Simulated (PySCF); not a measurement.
**H2Te2 at 6 levels**

Wanted: a comparison of 6 runs (PBE0/STO-6G, SVWN5/STO-6G, wB97X-V/STO-6G, BCCD(T)/STO-6G, CCSD(T)/STO-6G, FCI/STO-6G) of H2Te2. Input form: a Python script.

The calculation is run with PySCF 2.14.0.

2 further runs of the same task are left out: 2 set aside as unsound or not needed.

### 1 The structure to begin with

H2Te2: 4 atoms, total charge 0, spin state singlet. Geometry: a GFN2-xTB relaxation, a rough one for these elements and not checked as a minimum.

Bond lengths: Te1–Te2 2.688 Å, Te1–H3 1.648 Å, Te2–H4 1.650 Å. Angles: Te1–Te2–H4 94.5°, Te2–Te1–H3 94.1°.

### 2 The energy at PBE0/STO-6G (run 1)

calc.py reads:

```python
from pyscf import gto, dft

system = gto.M(
    atom='''
Te     0.006727     2.053490    -1.835321
Te    -0.396011    -2.711549    -0.122001
H     -1.826968     3.242676     0.383331
H      2.216252    -2.584616     1.573991
''',
    verbose=4,
    spin=0,
    basis='sto-6g',
    unit='bohr',
    max_memory=1860,
)

mf = dft.RKS(system, xc='pbe0')
mf.grids.level = 5
mf.conv_tol = 1e-10
mf.kernel()
if not mf.converged:
    mf = mf.newton().run(mf.mo_coeff, mf.mo_occ)

e_tot = mf.e_tot
print('Final energy', e_tot)
```

The run is started by

```sh
$ OMP_NUM_THREADS=1 python calc.py
```

The program printed:

```text
PySCF version 2.14.0

[... 67 lines left out ...]
converged SCF energy = -13166.598949883
Final energy -13166.598949883006
```

Wall time 11 s (1 thread of Intel Xeon Platinum 8559C (Emerald Rapids), shared host); peak memory 0.36 GiB.

### 3 The energy at SVWN5/STO-6G (run 2)

input.py reads:

```python
from pyscf import gto, dft

system = gto.M(
    atom='Te 0.003560 1.086660 -0.971210; Te -0.209560 -1.434890 -0.064560; H -0.966790 1.715950 0.202850; H 1.172790 -1.367720 0.832920',
    max_memory=1860,
    spin=0,
    basis='sto-6g',
    verbose=3,
)

ks = dft.RKS(system, xc='svwn')
ks.conv_tol = 1e-10
ks.grids.level = 5
ks.kernel()
if not ks.converged:
    ks = ks.newton().run(ks.mo_coeff, ks.mo_occ)

e_tot = ks.e_tot
print(f'total energy: {e_tot:.8f} hartree')
```

The run is started by

```sh
$ OMP_NUM_THREADS=1 python input.py
```

The program printed:

```text
converged SCF energy = -13154.9773398777
total energy: -13154.97733988 hartree
```

Wall time 8.4 s (1 thread of Intel Xeon Platinum 8559C (Emerald Rapids), shared host); peak memory 0.19 GiB.

### 4 A single-point energy at wB97X-V/STO-6G (run 3)

input.xyz reads:

```xyz
4

Te     0.003560     1.086660    -0.971210
Te    -0.209560    -1.434890    -0.064560
H     -0.966790     1.715950     0.202850
H      1.172790    -1.367720     0.832920
```

job.py reads:

```python
from pyscf import gto, dft

mol = gto.M(
    atom='input.xyz',
    basis='sto-6g',
    max_memory=1860,
    verbose=3,
    charge=0,
    spin=0,
)

mf = dft.RKS(mol)
mf.xc = 'wb97x-v'
mf.conv_tol = 1e-10
mf.grids.level = 5
mf.nlcgrids.level = 1
mf.kernel()
if not mf.converged:
    mf = mf.newton().run(mf.mo_coeff, mf.mo_occ)

e_final = mf.e_tot
print('E = %.10f Eh' % e_final)
```

The run is started by

```sh
$ OMP_NUM_THREADS=1 python job.py
```

The program printed:

```text
converged SCF energy = -13166.5868941584
E = -13166.5868941584 Eh
```

It took 77 s on 1 thread of Intel Xeon Platinum 8559C (Emerald Rapids), shared host; peak memory 0.36 GiB.

Runs 4 to 5 aren't shown in full; the table further down has their settings and results.

### 5 A single-point energy at FCI/STO-6G (run 6)

calc.py reads:

```python
from pyscf import gto, mcscf
from pyscf import fci

system = gto.M(
    atom='''
Te       0.003560       1.086660      -0.971210
Te      -0.209560      -1.434890      -0.064560
H       -0.966790       1.715950       0.202850
H        1.172790      -1.367720       0.832920
''',
    basis='sto-6g',
    verbose=3,
    max_memory=1860,
)

myscf = system.RHF()
myscf.conv_tol = 1e-10
myscf.kernel()
if not myscf.converged:
    myscf = myscf.newton().run(myscf.mo_coeff, myscf.mo_occ)

cas = mcscf.CASCI(myscf, myscf.mo_coeff.shape[-1] - 36, (system.nelec[0] - 36, system.nelec[1] - 36))  # full CI above the frozen core
cas.fcisolver = fci.direct_spin0.FCI(system)  # even spin states alone
cas.kernel()
print('<S^2> = %.4f' % cas.fcisolver.spin_square(cas.ci, cas.ncas, cas.nelecas)[0])
e_tot = cas.e_tot
print(f'total energy: {e_tot:.8f} hartree')
```

The run is started by

```sh
$ OMP_NUM_THREADS=1 python calc.py
```

The program printed:

```text
converged SCF energy = -13162.6450349852
CASCI E = -13162.6997221496  E(CI) = -258.280752515382  S^2 = 0.0000000
<S^2> = 0.0000
total energy: -13162.69972215 hartree
```

It took 29 s on 1 thread of Intel Xeon Platinum 8559C (Emerald Rapids), shared host; peak memory 0.42 GiB.

### 6 The series

| run | level | nlc grid | integration grid | energy (Eh) | dipole moment (D) of the reference | HOMO energy (eV) | LUMO energy (eV) | wall time |
| --- | --- | --- | --- | --- | --- | --- | --- | --- |
| 1 | PBE0/STO-6G | – | 5 | -13166.598950 | 1.81 | -4.75 | 0.90 | 11 s |
| 2 | SVWN5/STO-6G | – | 5 | -13154.977340 | 2.00 | -3.66 | -0.17 | 8.4 s |
| 3 | wB97X-V/STO-6G | 1 | 5 | -13166.586894 | 1.77 | -7.08 | 3.09 | 77 s |
| 4 | BCCD(T)/STO-6G | – | – | -13162.699621 | – | – | – | 6.3 s |
| 5 | CCSD(T)/STO-6G | – | – | -13162.699623 | 1.67 | -6.98 | 4.88 | 5.7 s |
| 6 | FCI/STO-6G | – | – | -13162.699722 | 1.67 | -6.98 | 4.88 | 29 s |

### 7 Summary of results

| quantity | value |
| --- | --- |
| run 6: total energy | -13162.69972 Eh |
| run 6: dipole moment (Hartree–Fock density) | 1.67 D |
| run 6: HOMO energy (Hartree–Fock orbitals) | -6.98 eV |
| run 6: LUMO energy (Hartree–Fock orbitals) | 4.88 eV |
| run 6: HOMO–LUMO gap (Hartree–Fock orbitals) | 11.87 eV |
| run 6: correlation energy (36 core orbitals frozen) | -54.7 mEh |

Against full CI in this basis: BCCD(T) +0.1 mEh; CCSD(T) +0.1 mEh. Over runs 1, 2, 3 the dipole moment (its size) runs from 1.77 D (wB97X-V/STO-6G) to 2.00 D (SVWN5/STO-6G). Over runs 1, 2, 3 the HOMO–LUMO gap runs from 3.49 eV (SVWN5/STO-6G) to 10.17 eV (wB97X-V/STO-6G). Totals of different functionals can't be ranked against each other. In runs 1, 2, 3, 4, 5, 6 the basis is minimal, so the values are rough. In runs 1, 2, 3, 4, 5, 6 relativity is left out where basis or elements ask for it. All runs together took 2.3 min, the longest 77 s.
